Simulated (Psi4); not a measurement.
# wB97X-V/6-31G(d) (spherical functions) run of GaH2O2F (SMILES [OH][Ga]([OH])[F])

What is the vertical ionisation energy of GaH2O2F at wB97X-V/6-31G* (spherical functions)? 

The calculation is run with Psi4 1.11.

1 further run of the same task is left out (set aside as unsound or not needed). Runs told in other sessions of the task aren't counted.

## 1. The structure to begin with

The species is GaH2O2F (6 atoms), meant as a singlet with charge 0. SMILES: `[OH][Ga]([OH])[F]`. Geometry: relaxed at PBE0-D4/def2-TZVP. This is one conformer, not always the lowest.

Bond lengths: O1–Ga2 1.769 Å, Ga2–O3 1.762 Å, Ga2–F4 1.743 Å, O1–H5 0.960 Å, O3–H6 0.960 Å. Angles: O1–Ga2–O3 123.2°, O1–Ga2–F4 118.9°, O3–Ga2–F4 117.8°, Ga2–O1–H5 113.2°, Ga2–O3–H6 112.9°.

## 2. The energy at wB97X-V/6-31G(d) (spherical functions)

fgah2o2.xyz reads:

```xyz
6
FGaH2O2
O     -0.297200     1.351000    -0.574800
Ga    -0.068200    -0.342400    -0.117600
O      0.794400    -0.842300     1.335300
F     -0.722600    -1.588800    -1.144800
H     -0.788800     1.459000    -1.392800
H      1.124200    -0.100400     1.848500
```

run.py reads:

```python
import numpy as np
from ase.calculators.psi4 import Psi4
from ase.io import read

atoms = read('fgah2o2.xyz')
calc = Psi4(atoms=atoms, method='wb97x-v', basis='6-31G*', memory='2200MB', num_threads=1, charge=0, multiplicity=1, label='psi4-calc', reference='rks')
calc.psi4.set_options({'puream': True, 'e_convergence': 1e-09, 'd_convergence': 1e-08, 'scf_type': 'pk', 'dft_radial_points': 99, 'dft_spherical_points': 590})
atoms.calc = calc

print(f'energy: {atoms.get_potential_energy():.6f} eV')
```

Run with:

```
python run.py
```

psi4-calc.dat:

```text
[...]
  Running in c1 symmetry.
[...]
  Nuclear repulsion =  297.914371308642558
[...]
  Multiplicity = 1
[...]
  Nalpha       = 29
  Nbeta        = 29
[...]
    Number of basis functions: 78
[...]
   @RKS iter   1: -2174.16871934614164   -2.33620e+00   3.71682e-02 ADIIS/DIIS
[...]
   @RKS iter  13: -2175.88017392486790   -1.00044e-11   7.91553e-09 DIIS
[...]
    Orbital Energies [Eh]
    ---------------------
    Doubly Occupied:
       1A   -372.420692     2A    -46.012756     3A    -40.762351
       4A    -40.756963     5A    -40.756450     6A    -24.731432
       7A    -19.241574     8A    -19.241301     9A     -5.663529
      10A     -3.953772    11A     -3.943367    12A     -3.942052
      13A     -1.258038    14A     -1.133430    15A     -1.125409
      16A     -0.986186    17A     -0.985329    18A     -0.982858
      19A     -0.973349    20A     -0.971460    21A     -0.637116
      22A     -0.600831    23A     -0.545699    24A     -0.498898
      25A     -0.494277    26A     -0.470558    27A     -0.445948
      28A     -0.445441    29A     -0.424483
[...]
  @RKS Final Energy: -2175.88017392486790
   => Energetics <=
    Nuclear Repulsion Energy =            297.9143713086425578
    One-Electron Energy =               -3625.2928806278664524
    Two-Electron Energy =                1230.1145351094532998
    DFT Exchange-Correlation Energy =     -78.8573333986711873
    Empirical Dispersion Energy =           0.0000000000000000
    VV10 Nonlocal Energy =                  0.2411336835732868
    Total Energy =                      -2175.8801739248679041
[...]
 Multipole Moments:
 ------------------------------------------------------------------------------------
     Multipole            Electronic (a.u.)      Nuclear  (a.u.)        Total (a.u.)
 ------------------------------------------------------------------------------------
 L = 1.  Multiply by 2.5417464519 to convert [e a0] to [Debye]
 Dipole X            :         -0.9634604            0.9789232            0.0154628
 Dipole Y            :         -2.2185351            2.9808926            0.7623576
 Dipole Z            :         -1.4968349            1.4885783           -0.0082566
 Magnitude           :                                                    0.7625591
[...]
```

The script printed:

```text
energy: -59208.715355 eV
```

Run time: 56 s. Hardware: 1 thread of Intel Xeon 6975P-C (Granite Rapids), shared host; peak memory 0.94 GiB.

## 3. The doublet cation at the same level

job.py reads:

```python
import psi4

psi4.set_memory('2200 MB')
psi4.set_num_threads(1)
psi4.core.set_output_file('run.log', False)

geom = psi4.geometry("""
1 2
O     -0.56162660     2.55301999    -1.08621458
Ga    -0.12887932    -0.64704223    -0.22223179
O      1.50119843    -1.59171631     2.52335129
F     -1.36551610    -3.00239687    -2.16335847
H     -1.49061597     2.75711042    -2.63201055
H      2.12443011    -0.18972850     3.49315874
units bohr
symmetry c1
""")

options = {'basis': '6-31G*', 'reference': 'uks', 'puream': True, 'e_convergence': 1e-09, 'd_convergence': 1e-08, 'scf_type': 'pk', 'dft_radial_points': 99, 'dft_spherical_points': 590, 'maxiter': 100}
psi4.set_options(options)

e_tot, wfn = psi4.energy("wb97x-v", return_wfn=True)
print('E =', round(e_tot, 9))
for k, v in sorted(psi4.core.scalar_variables().items()):
    print(f'{k:45s} {v:18.10f}')
```

Run with:

```
python job.py
```

run.log:

```text
[...]
  Running in c1 symmetry.
[...]
  Nuclear repulsion =  297.914371546032044
[...]
  Multiplicity = 2
[...]
  Nalpha       = 29
  Nbeta        = 28
[...]
    Number of basis functions: 78
[...]
   @UKS iter   1: -2173.72803043914155   -1.89551e+00   3.71952e-02 ADIIS/DIIS
[...]
   @UKS iter  20: -2175.44061131808621   -5.00222e-12   5.96148e-09 DIIS
[...]
   @S^2 Observed:                7.736040040E-01
[...]
    Orbital Energies [Eh]
    ---------------------
    Alpha Occupied:
       1A   -372.699257     2A    -46.290755     3A    -41.040350
       4A    -41.035260     5A    -41.034250     6A    -24.947243
       7A    -19.587722     8A    -19.581978     9A     -5.940968
      10A     -4.230431    11A     -4.222039    12A     -4.218851
      13A     -1.472130    14A     -1.462263    15A     -1.455299
      16A     -1.263985    17A     -1.260494    18A     -1.259796
      19A     -1.253522    20A     -1.248560    21A     -0.937835
      22A     -0.909756    23A     -0.809202    24A     -0.800484
      25A     -0.782883    26A     -0.775984    27A     -0.732913
      28A     -0.697750    29A     -0.693468
    Alpha Virtual:
[...]
  @UKS Final Energy: -2175.44061131808621
   => Energetics <=
    Nuclear Repulsion Energy =            297.9143715460320436
    One-Electron Energy =               -3609.1384938301889633
    Two-Electron Energy =                1214.1823627066380595
    DFT Exchange-Correlation Energy =     -78.6371674744681002
    Empirical Dispersion Energy =           0.0000000000000000
    VV10 Nonlocal Energy =                  0.2383157339009583
    Total Energy =                      -2175.4406113180862121
  UHF NO Occupations:
  HONO-2 :   27  A 1.9996855
  HONO-1 :   28  A 1.9890140
[...]
 Multipole Moments:
 ------------------------------------------------------------------------------------
     Multipole            Electronic (a.u.)      Nuclear  (a.u.)        Total (a.u.)
 ------------------------------------------------------------------------------------
 L = 1.  Multiply by 2.5417464519 to convert [e a0] to [Debye]
 Dipole X            :         -0.5428221            0.9789232            0.4361011
 Dipole Y            :         -1.3344843            2.9808927            1.6464084
 Dipole Z            :         -0.8401130            1.4885783            0.6484653
 Magnitude           :                                                    1.8224577
[...]
```

Standard output:

```text
E = -2175.440611318
CURRENT ENERGY                                  -2175.4406113181
CURRENT REFERENCE ENERGY                        -2175.4406113181
DD SOLVATION ENERGY                                 0.0000000000
DFT FUNCTIONAL TOTAL ENERGY                     -2175.4406113181
DFT TOTAL ENERGY                                -2175.4406113181
DFT VV10 ENERGY                                     0.2383157339
DFT XC ENERGY                                     -78.6371674745
GRID ELECTRONS ALPHA                               29.0000004025
GRID ELECTRONS BETA                                28.0000004553
GRID ELECTRONS TOTAL                               57.0000008578
NUCLEAR REPULSION ENERGY                          297.9143715460
ONE-ELECTRON ENERGY                             -3609.1384938302
PCM POLARIZATION ENERGY                             0.0000000000
PE ENERGY                                           0.0000000000
SCF ITERATION ENERGY                            -2175.4406113181
SCF ITERATIONS                                     20.0000000000
SCF TOTAL ENERGY                                -2175.4406113181
TWO-ELECTRON ENERGY                              1214.1823627066
XC GRID RADIAL POINTS                              99.0000000000
XC GRID SPHERICAL POINTS                          590.0000000000
XC GRID TOTAL POINTS                           337322.0000000000
```

Wall time 87 s (1 thread of Intel Xeon 6975P-C (Granite Rapids), shared host); peak memory 0.9 GiB.

## 4. Outcome

Level: wB97X-V/6-31G* (spherical functions).

```
                                          quantity           value
                     singlet GaH2O2F: total energy  -2175.88017 Eh
                    singlet GaH2O2F: dipole moment          1.94 D
                      singlet GaH2O2F: HOMO energy       -11.55 eV
                      singlet GaH2O2F: LUMO energy         0.82 eV
                    singlet GaH2O2F: HOMO–LUMO gap        12.37 eV
                      doublet cation: total energy  -2175.44061 Eh
doublet cation: HOMO energy (highest over α and β)       -17.64 eV
 doublet cation: LUMO energy (lowest over α and β)       -12.39 eV
                              doublet cation: ⟨S²⟩           0.774
vertical ionisation energy (to the doublet cation)       11.961 eV
```

In words: The vertical ionisation energy comes to 11.96 eV (1154 kJ/mol). The negative HOMO energy of the first species, 11.55 eV, lies 0.41 eV below that difference.
